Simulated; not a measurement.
# WSe: energy against volume, part 2 of 3

The task, for WSe: follow energy and moments against volume.

DFT PBE, scalar-relativistic, plane waves, PAW. The steps go on from the part before.

**6. V/V0 = 1, start: ferromagnetic**

The input, input.yaml:

```yaml
crystal:
  lattice:
    - [0.0, 2.8388663756, 2.8388663756]
    - [2.8388663756, 0.0, 2.8388663756]
    - [2.8388663756, 2.8388663756, 0.0]
  atoms:
    - { symbol: W, position: [0.0, 0.0, 0.0], spin: 1.0 }
    - { symbol: Se, position: [0.25, 0.25, 0.25] }
basis:
  ecutwfc: 420
kpoints:
  mp_grid: { grid: [12, 12, 12] }
hamiltonian:
  xc: pbe
scf:
  occupations: { method: gaussian, width: 0.1 }
  lower_state_search: "off"
output:
  forces: true
  stress: true
  eigenvalues: true
  populations: true
  write_density: true
  write_potential: true
  elf: true
  volumetric_format: npy
magnetization:
  spin_polarized: true
```

The run is started by

```console
> dft run input.yaml --threads 1 --pin off --max-ram 2560MiB --backend cpu --events-out ev --progress --plain --runs-dir out
```

Log:

```text
Warning: RAYON_NUM_THREADS=1 ignored (pool sized by the plan → 1); use --threads N
Engine: dft, x86_64-unknown-linux-gnu
Pseudopotentials: kind: paw
Pseudopotential: W, paw, valence charge 14, recommended cutoff 420 eV (normal), W.paw
Pseudopotential: Se, paw, valence charge 16, recommended cutoff 420 eV (normal), Se.paw
Functional definition: PBE
  parameter kappa = 0.804
  parameter beta = 0.06672455060314922
  exchange = pbe_x(kappa = kappa, mu = beta*pi^2/3)
  correlation = pbe_c(beta = beta)
Crystal: 2 atoms, lattice volume = 45.758 Å³
Basis set: ecut = 420 eV, 893 PW (Γ), exchange–correlation on 54×54×54 points (8 copies of the dense FFT grid, shifted against one another)
Bands: 20, of which v1, the nominal top of the filled ones, is band 15 counted from 1 (14 counted from 0)
Symmetry: 24 space group operations
Space group: F-43m (ITA 216), of the structure as read, at distance tolerance 3.6e-5 Å
Magnetic group: BNS 216.74 (UNI 1576), of the structure as read, at distance tolerance 3.6e-5 Å
k-points: 72 of 1728 (time reversal used)
Non-local potential: W, projectors of the file, l = 0: 3, l = 1: 2, l = 2: 2, l = 3: 1
Non-local potential: Se, projectors of the file, l = 0: 2, l = 1: 2, l = 2: 3, l = 3: 1
PAW form: soft (Blöchl's): semilocal exchange-correlation on the pseudo side does not see the compensation charge
PAW one-centre angular grid: W, 590 points (default); XC on 64 Gauss nodes
PAW one-centre angular grid: Se, 590 points (default); XC on 64 Gauss nodes
Initial density: superposition of atomic densities (chi_scale 0.1, normalization cell)
Starting moments: Σ|m| = 1 μB on 1 of 2 sites
Initial wavefunctions: pseudopotential atomic-orbital guess
Functional: x = pbe(κ = 0.804, μ = 0.2195149727645171), c = pbe(β = 0.06672455060314922)
iter 1 solved again at ethr=1.16e-3 eV; its pass at ethr=3.10e-3 eV (dr2=3.48e-1 eV) is discarded
SCF iter   1: F=—  HF=-15851.858370 eV  |F-HF|=—  |Δ(HF+E_count)|=         —  Δρ=2.56e-2 (↑2.56e-2 ↓2.50e-2)  dr2=3.50e-1  dr2_m=1.52e-1  M=0.648 μB ∫|m|=0.683 μB  β_m=0.30  ethr=1.16e-3  ⟨swp⟩=1.0  Hψ=17436  notcnv=0
preconditioner: auto → Kerker (q_TF=auto, 2.543 Å⁻¹)  [metal: Δε(μ)=0.018 eV  Ē_g=8.763 eV  σ=0.100 eV  W_gap=0.10  n_scr=14 (ndim 8)  ℏωp=19.0 eV  f_vac=0.001  D(μ)=3.48/eV (n_scr^D=50)]
spin=Collinear: Kerker preconditioning applied to the charge; magnetization (m = ρ↑ − ρ↓) channel mixes plain (no charge-response kernel on spin).
SCF iter   2: F=—  HF=-15851.871119 eV  |F-HF|=—  |Δ(HF+E_count)|=   1.27e-2  Δρ=1.91e-2 (↑1.91e-2 ↓1.86e-2)  dr2=2.24e-1  dr2_m=7.85e-2  M=0.649 μB ∫|m|=0.684 μB  β_m=0.30  ethr=1.16e-3  ⟨swp⟩=1.1  Hψ=2901  notcnv=0
SCF iter   3: F=—  HF=-15851.845517 eV  |F-HF|=—  |Δ(HF+E_count)|=   2.56e-2  Δρ=1.05e-2 (↑9.56e-3 ↓1.05e-2)  dr2=6.63e-3  dr2_m=4.00e-2  M=0.652 μB ∫|m|=0.685 μB  β_m=0.30  ethr=7.46e-4  ⟨swp⟩=2.3  Hψ=4118  notcnv=0
SCF iter   4: F=—  HF=-15851.854981 eV  |F-HF|=—  |Δ(HF+E_count)|=   9.46e-3  Δρ=7.45e-3 (↑6.94e-3 ↓7.45e-3)  dr2=4.62e-3  dr2_m=2.04e-2  M=0.663 μB ∫|m|=0.696 μB  β_m=1.00  ethr=2.21e-5  ⟨swp⟩=2.0  Hψ=3931  notcnv=0
SCF iter   5: F=—  HF=-15851.867309 eV  |F-HF|=—  |Δ(HF+E_count)|=   1.23e-2  Δρ=1.86e-3 (↑1.86e-3 ↓1.34e-3)  dr2=4.16e-4  dr2_m=9.52e-4  M=0.714 μB ∫|m|=0.748 μB  β_m=1.00  ethr=1.54e-5  ⟨swp⟩=2.0  Hψ=5184  notcnv=0
SCF iter   6: F=—  HF=-15851.869920 eV  |F-HF|=—  |Δ(HF+E_count)|=   2.61e-3  Δρ=1.95e-3 (↑1.95e-3 ↓1.61e-3)  dr2=1.72e-4  dr2_m=1.26e-3  M=0.787 μB ∫|m|=0.822 μB  β_m=1.00  ethr=1.39e-6  ⟨swp⟩=2.0  Hψ=5087  notcnv=0
SCF iter   7: F=—  HF=-15851.872503 eV  |F-HF|=—  |Δ(HF+E_count)|=   2.58e-3  Δρ=2.11e-3 (↑2.11e-3 ↓1.70e-3)  dr2=1.57e-4  dr2_m=1.47e-3  M=0.868 μB ∫|m|=0.904 μB  β_m=1.00  ethr=5.72e-7  ⟨swp⟩=2.0  Hψ=5090  notcnv=0
SCF iter   8: F=—  HF=-15851.875330 eV  |F-HF|=—  |Δ(HF+E_count)|=   2.83e-3  Δρ=2.04e-3 (↑2.04e-3 ↓1.87e-3)  dr2=5.19e-5  dr2_m=1.58e-3  M=0.954 μB ∫|m|=0.992 μB  β_m=1.00  ethr=5.22e-7  ⟨swp⟩=2.0  Hψ=5095  notcnv=0
SCF iter   9: F=—  HF=-15851.878244 eV  |F-HF|=—  |Δ(HF+E_count)|=   2.91e-3  Δρ=1.95e-3 (↑1.95e-3 ↓1.85e-3)  dr2=2.85e-5  dr2_m=1.51e-3  M=1.039 μB ∫|m|=1.080 μB  β_m=1.00  ethr=1.73e-7  ⟨swp⟩=2.7  Hψ=5398  notcnv=0
SCF iter  10: F=—  HF=-15851.880948 eV  |F-HF|=—  |Δ(HF+E_count)|=   2.70e-3  Δρ=1.66e-3 (↑1.66e-3 ↓1.65e-3)  dr2=1.12e-5  dr2_m=1.15e-3  M=1.115 μB ∫|m|=1.159 μB  β_m=1.00  ethr=9.49e-8  ⟨swp⟩=3.0  Hψ=5766  notcnv=0
SCF iter  11: F=—  HF=-15851.883028 eV  |F-HF|=—  |Δ(HF+E_count)|=   2.08e-3  Δρ=1.33e-3 (↑1.24e-3 ↓1.33e-3)  dr2=1.07e-5  dr2_m=6.88e-4  M=1.174 μB ∫|m|=1.221 μB  β_m=1.00  ethr=3.74e-8  ⟨swp⟩=3.0  Hψ=5954  notcnv=0
SCF iter  12: F=—  HF=-15851.884379 eV  |F-HF|=—  |Δ(HF+E_count)|=   1.35e-3  Δρ=9.24e-4 (↑9.24e-4 ↓8.96e-4)  dr2=1.25e-5  dr2_m=3.43e-4  M=1.216 μB ∫|m|=1.266 μB  β_m=1.00  ethr=3.57e-8  ⟨swp⟩=3.0  Hψ=5864  notcnv=0
SCF iter  13: F=—  HF=-15851.885130 eV  |F-HF|=—  |Δ(HF+E_count)|=   7.51e-4  Δρ=5.82e-4 (↑5.74e-4 ↓5.82e-4)  dr2=4.24e-6  dr2_m=1.39e-4  M=1.243 μB ∫|m|=1.294 μB  β_m=0.30  ethr=3.57e-8  ⟨swp⟩=2.6  Hψ=5331  notcnv=0
Mixer restart at iter 13: flushing history
spin-set hold released at iteration 13 (site moments contracting): the magnetisation degrees of freedom join the quasi-Newton model from the next iteration; the mixer history was flushed
SCF iter  14: F=—  HF=-15851.885442 eV  |F-HF|=—  |Δ(HF+E_count)|=   3.11e-4  Δρ=5.40e-4 (↑5.32e-4 ↓5.40e-4)  dr2=4.05e-6  dr2_m=1.20e-4  M=1.249 μB ∫|m|=1.301 μB  β_m=0.65  ethr=1.41e-8  ⟨swp⟩=2.0  Hψ=5076  notcnv=0  defer=1
SCF iter  15: F=—  HF=-15851.885949 eV  |F-HF|=—  |Δ(HF+E_count)|=   5.08e-4  Δρ=2.68e-4 (↑2.31e-4 ↓2.68e-4)  dr2=4.14e-6  dr2_m=2.56e-5  M=1.272 μB ∫|m|=1.326 μB  β_m=0.82  ethr=1.35e-8  ⟨swp⟩=3.0  Hψ=5633  notcnv=0  defer=1
SCF iter  16: F=—  HF=-15851.885988 eV  |F-HF|=—  |Δ(HF+E_count)|=   3.86e-5  Δρ=8.12e-5 (↑8.12e-5 ↓7.01e-5)  dr2=2.08e-6  dr2_m=2.17e-6  M=1.280 μB ∫|m|=1.336 μB  β_m=0.77  ethr=1.35e-8  ⟨swp⟩=2.0  Hψ=5104  notcnv=0  defer=1
SCF iter  17: F=—  HF=-15851.885991 eV  |F-HF|=—  |Δ(HF+E_count)|=   2.76e-6  Δρ=1.39e-5 (↑1.32e-5 ↓1.39e-5)  dr2=4.49e-7  dr2_m=2.63e-8  M=1.283 μB ∫|m|=1.339 μB  β_m=0.89  ethr=6.94e-9  ⟨swp⟩=2.0  Hψ=4864  notcnv=0  defer=1
SCF iter  18: F=—  HF=-15851.885991 eV  |F-HF|=—  |Δ(HF+E_count)|=   8.37e-8  Δρ=6.87e-6 (↑6.87e-6 ↓6.54e-6)  dr2=1.51e-7  dr2_m=2.66e-9  M=1.284 μB ∫|m|=1.340 μB  β_m=0.94  ethr=1.50e-9  ⟨swp⟩=2.6  Hψ=4450  notcnv=0  defer=1
SCF iter  19: F=-15851.885991 eV  HF=-15851.885991 eV  |F-HF|=3.48e-9  |Δ(HF+E_count)|=   2.32e-8  Δρ=1.56e-6 (↑1.56e-6 ↓1.56e-6)  dr2=3.15e-9  dr2_m=5.55e-10  M=1.284 μB ∫|m|=1.340 μB  ethr=3.33e-10  ⟨swp⟩=9.2  Hψ=15248  notcnv=0
SCF 1 converged in 19 iterations: F = -15851.885991 eV  dr2 = 3.15e-9
SCF converged after 19 iterations
Magnetization: 1.2839 μB (15.6419 up, 14.3581 down)
Absolute magnetization: 1.3372 μB (∫|ρ↑−ρ↓|, with the PAW one-centre terms)
Spin contamination: 0.0097 ħ² per cell (⟨S²⟩ above its minimum at these occupations)
Per-site moments (μB) at R_I (Å): [(0.7944697428748532, 1.0141437896778605), (-0.006103275506688685, 1.0141437896778605)]
Free energy (F): -15851.885991 eV
Harris-Foulkes:  -15851.885991 eV  (|F-HF|=3.48e-9)
Internal energy: -15851.874829 eV  (E = F + TS)
E sigma→0 (E₀):  -15851.880410 eV
Entropy (-TS):   -0.011162 eV (-5.581 meV/atom)
Fermi energy:    12.413108 eV
--- Per-component energies (eV) ---
  E_band       = -558.689404
  E_kinetic    = 569.793482
  E_local      = -3510.755682  (includes V_loc(G=0)·N_el)
  E_nonlocal   = -590.206728
  E_hartree    = 1608.595619
  E_xc         = -369.281206
  E_vxc        = -334.694391  (∫ρ·V_xc dr)
  E_paw        = -10476.523223  (= ΣΔE_a)
  E_vpaw       = 89.983981  (= ΣTr[D̂ρ^β])
  E_aug_tail   = -0.000645  (compensation charges beyond the density's cutoff)
  E_ewald      = -3083.496447
  E_smearing   = -0.011162  (= −TS)
  E_closure    = 0.000000  (closes the sum)
  Σ components = -15851.885991   (vs F -15851.885991, Δ=0.00e0)
--- Forces (eV/Å), atoms counted from 1 ---
  atom   1  W     -0.00000000     0.00000000     0.00000000
  atom   2  Se    -0.00000000     0.00000000     0.00000000
  max |Σ_I F_I| component: 1.11e-16 eV/Å
--- Stress (GPa, compression-positive) ---
       -0.000665       0.000000       0.000000
       -0.000000      -0.000665      -0.000000
        0.000000      -0.000000      -0.000665
  P = ⅓ Tr σ = -0.0007 GPa (-0.007 kbar)
--- Band table (eV; the first three rows and the last of 144) ---
  k-point 0 ↑: bands = ["-61.7434", "-36.5655", "-36.5655", "-36.5655", "-36.5514", "-36.5514", "-26.1329", "-26.1329", "-26.1329", "-2.9190", "7.0737", "7.0737", "7.0737", "11.4249", "11.4249", "12.6705", "16.8397", "16.8397", "16.8397", "19.3458"]
  k-point 1 ↑: bands = ["-61.7433", "-36.5654", "-36.5654", "-36.5653", "-36.5514", "-36.5514", "-26.1361", "-26.1334", "-26.1334", "-2.8701", "6.9484", "7.1041", "7.1041", "11.3966", "11.3966", "12.9482", "16.4780", "16.7957", "16.7957", "18.9994"]
  k-point 2 ↑: bands = ["-61.7432", "-36.5653", "-36.5653", "-36.5647", "-36.5514", "-36.5514", "-26.1448", "-26.1348", "-26.1348", "-2.7342", "6.6616", "7.1841", "7.1841", "11.3503", "11.3503", "13.6335", "15.5253", "16.5619", "16.5619", "18.4815"]
  k-point 71 ↓: bands = ["-61.2884", "-36.5673", "-36.5671", "-36.5652", "-36.5562", "-36.5559", "-25.5580", "-25.5409", "-25.5342", "-1.8508", "6.7637", "6.9528", "8.2966", "10.8052", "12.0718", "13.2027", "13.9148", "15.2218", "19.6428", "19.7815"]
--- Löwdin populations: 2 sites ---
  site symbol       q [e]    m [muB]
     0      W     13.8158     1.2886
     1     Se     15.9650    -0.0425
  spilling = 0.007308 (of n_electrons = 30.000000)
```

It took 21 s on 1 thread of Intel Xeon at 2.70GHz, shared host; peak memory 0.45 GiB.

Per atom:

```
atom  moment in the atom's sphere (μB)  Löwdin electrons
  W1                              0.79             13.82
 Se2                             -0.01             15.96
```

The Löwdin counts miss 0.22 of the 30 electrons, which the atomic orbitals do not span, so they are no charges.

Axes a, b and c in the maps are those of this run's conventional cell (a, b, c = 5.678, 5.678, 5.678 Å).

Density in a lattice plane of the grid's cell (edges 5.68 and 5.68 Å, at 0.000 of the third edge), which holds W.

Ten even steps from ' ' (0.02 e/Å³) to '@' (5.07 e/Å³):
```
@@@@%%==..                              ..==%%@@
%%##==::                                  ::==##
--::..                                      ..::
                                                
                                                
                                                
                    ..::--::..                  
                  ::==##%%##==::                
                ..==%%@@@@@@%%==..              
                ..++@@@@##@@@@++..              
                ..==%%@@@@@@%%==..              
                  ::==##%%##==::                
                    ..::--::..                  
                                                
                                                
                                                
--::..                                      ..::
%%##==::                                  ::==##
@@@@%%==..                              ..==%%@@
##@@@@++..                              ..++@@@@
```
Columns run along the first of these edges and rows up along the second, over one cell in 24 and 20 even steps from the bottom left corner. Atoms in the plane (fractional): W at (0.00, 0.00), W at (0.50, 0.50).

ELF in the same plane.

Ten even steps from '0' (0.00) to '9' (0.75):
```
469843321000000012334896
998533332100000123333589
764334443211111234443346
433345554322222345554333
333455655433333455655433
222345554333433345554322
111234443346764334443211
000123333589998533332100
000012334896469843321000
000012346983038964321000
000012334896469843321000
000123333589998533332100
111234443346764334443211
222345554333433345554322
333455655433333455655433
433345554322222345554333
764334443211111234443346
998533332100000123333589
469843321000000012334896
038964321000000012346983
```
Columns run along the first of these edges and rows up along the second, over one cell in 24 and 20 even steps from the bottom left corner. Atoms in the plane (fractional): W at (0.00, 0.00), W at (0.50, 0.50).

Both are smooth fields of the valence electrons: close to the nuclei they are not physical.

Spin density (up less down) in a lattice plane of the grid's cell (edges 5.68 and 5.68 Å, at 0.000 of the third edge), which holds W.

Values in e/Å³, 12 rows by 12 columns:
```
0.29 0.16 0.11 0.03 0.01 0.00 0.00 0.00 0.01 0.03 0.11 0.16
0.25 0.11 0.03 0.01 0.00 0.01 0.01 0.01 0.00 0.01 0.03 0.11
0.06 0.03 0.01 0.00 0.01 0.03 0.06 0.03 0.01 0.00 0.01 0.03
0.01 0.01 0.00 0.01 0.03 0.11 0.25 0.11 0.03 0.01 0.00 0.01
0.00 0.00 0.01 0.03 0.11 0.16 0.29 0.16 0.11 0.03 0.01 0.00
0.00 0.00 0.01 0.06 0.25 0.29 0.14 0.29 0.25 0.06 0.01 0.00
0.00 0.00 0.01 0.03 0.11 0.16 0.29 0.16 0.11 0.03 0.01 0.00
0.01 0.01 0.00 0.01 0.03 0.11 0.25 0.11 0.03 0.01 0.00 0.01
0.06 0.03 0.01 0.00 0.01 0.03 0.06 0.03 0.01 0.00 0.01 0.03
0.25 0.11 0.03 0.01 0.00 0.01 0.01 0.01 0.00 0.01 0.03 0.11
0.29 0.16 0.11 0.03 0.01 0.00 0.00 0.00 0.01 0.03 0.11 0.16
0.14 0.29 0.25 0.06 0.01 0.00 0.00 0.00 0.01 0.06 0.25 0.29
```
Columns run along the first of these edges and rows up along the second, over one cell in 12 and 12 even steps from the bottom left corner. Atoms in the plane (fractional): W at (0.00, 0.00), W at (0.50, 0.50).

Maxima of ELF outside the ion cores: 0.80 on the Se–W line, 0.8 Å from Se.

This run gives -7925.9402 eV/atom at zero smearing, pressure 0.00 GPa and no gap on the mesh. Site moments in spheres: W +0.79 μB; cell moment 1.28 μB.

**7. V/V0 = 1.04, start: ferromagnetic**

Edit input.yaml of step 6 so:

```diff
@@ -2,5 +2,5 @@
   lattice:
-    - [0.0, 2.8388663756, 2.8388663756]
-    - [2.8388663756, 0.0, 2.8388663756]
-    - [2.8388663756, 2.8388663756, 0.0]
+    - [0.0, 2.8762241646, 2.8762241646]
+    - [2.8762241646, 0.0, 2.8762241646]
+    - [2.8762241646, 2.8762241646, 0.0]
   atoms:
@@ -22,6 +22,2 @@
   populations: true
-  write_density: true
-  write_potential: true
-  elf: true
-  volumetric_format: npy
 magnetization:
```

The run is started by

```console
> dft run input.yaml --threads 1 --pin off --max-ram 2560MiB --backend cpu --events-out ev --progress --plain --runs-dir out
```

Log:

```text
[... 48 lines left out ...]
SCF 1 converged in 16 iterations: F = -15851.861303 eV  dr2 = 1.01e-9
SCF converged after 16 iterations
an eigenvalue changed by more than its tolerance at an iteration that met the thresholds in force, so the SCF went on 1 time: the last check found none over its tolerance
Magnetization: 1.3309 μB (15.6654 up, 14.3346 down)
Absolute magnetization: 1.3931 μB (∫|ρ↑−ρ↓|, with the PAW one-centre terms)
Spin contamination: 0.0105 ħ² per cell (⟨S²⟩ above its minimum at these occupations)
Per-site moments (μB) at R_I (Å): [(0.8408217431928124, 1.0274893173279385), (-0.011136773642402306, 1.0274893173279385)]
Free energy (F): -15851.861303 eV
Harris-Foulkes:  -15851.861303 eV  (|F-HF|=1.06e-10)
Internal energy: -15851.851207 eV  (E = F + TS)
E sigma→0 (E₀):  -15851.856255 eV
Entropy (-TS):   -0.010097 eV (-5.048 meV/atom)
Fermi energy:    11.814067 eV
--- Per-component energies (eV) ---
  E_band       = -576.312032
  E_kinetic    = 567.861232
  E_local      = -3571.866356  (includes V_loc(G=0)·N_el)
  E_nonlocal   = -590.238036
  E_hartree    = 1630.822082
  E_xc         = -368.463970
  E_vxc        = -333.605142  (∫ρ·V_xc dr)
  E_paw        = -10476.519010  (= ΣΔE_a)
  E_vpaw       = 89.892405  (= ΣTr[D̂ρ^β])
  E_aug_tail   = -0.000644  (compensation charges beyond the density's cutoff)
  E_ewald      = -3043.446506
  E_smearing   = -0.010097  (= −TS)
  E_closure    = -0.000000  (closes the sum)
  Σ components = -15851.861303   (vs F -15851.861303, Δ=0.00e0)
--- Forces (eV/Å), atoms counted from 1 ---
  atom   1  W     -0.00000000     0.00000000     0.00000000
  atom   2  Se    -0.00000000     0.00000000     0.00000000
  max |Σ_I F_I| component: 1.20e-16 eV/Å
--- Stress (GPa, compression-positive) ---
       -4.179236      -0.000000       0.000000
        0.000000      -4.179236      -0.000000
        0.000000      -0.000000      -4.179236
  P = ⅓ Tr σ = -4.1792 GPa (-41.792 kbar)
--- Band table (eV; the first three rows and the last of 144) ---
  k-point 0 ↑: bands = ["-62.4357", "-37.1624", "-37.1624", "-37.1624", "-37.1503", "-37.1503", "-26.8098", "-26.8098", "-26.8098", "-3.3534", "6.6030", "6.6030", "6.6030", "10.8166", "10.8166", "11.9108", "15.9910", "15.9910", "15.9910", "18.5024"]
  k-point 1 ↑: bands = ["-62.4356", "-37.1624", "-37.1624", "-37.1622", "-37.1503", "-37.1503", "-26.8123", "-26.8102", "-26.8102", "-3.3084", "6.4786", "6.6313", "6.6313", "10.7911", "10.7911", "12.1803", "15.6402", "15.9355", "15.9355", "18.1884"]
  k-point 2 ↑: bands = ["-62.4355", "-37.1623", "-37.1623", "-37.1618", "-37.1503", "-37.1503", "-26.8194", "-26.8113", "-26.8113", "-3.1835", "6.1941", "6.7059", "6.7059", "10.7499", "10.7499", "12.8461", "14.7208", "15.6927", "15.6927", "17.7246"]
  k-point 71 ↓: bands = ["-61.9630", "-37.1656", "-37.1654", "-37.1640", "-37.1560", "-37.1558", "-26.2029", "-26.1891", "-26.1835", "-2.3806", "6.2591", "6.4952", "7.7343", "10.3141", "11.4941", "12.5831", "13.2308", "14.4732", "18.6816", "18.9474"]
--- Löwdin populations: 2 sites ---
  site symbol       q [e]    m [muB]
     0      W     13.7807     1.3413
     1     Se     16.0010    -0.0485
  spilling = 0.007278 (of n_electrons = 30.000000)
```

Run time: 19 s. Hardware: 1 thread of Intel Xeon at 2.70GHz, shared host; peak memory 0.45 GiB.

This run gives -7925.9281 eV/atom at zero smearing, pressure -4.18 GPa and no gap on the mesh. Site moments in spheres: W +0.84 μB; cell moment 1.33 μB.

[end of part 2 of 3]
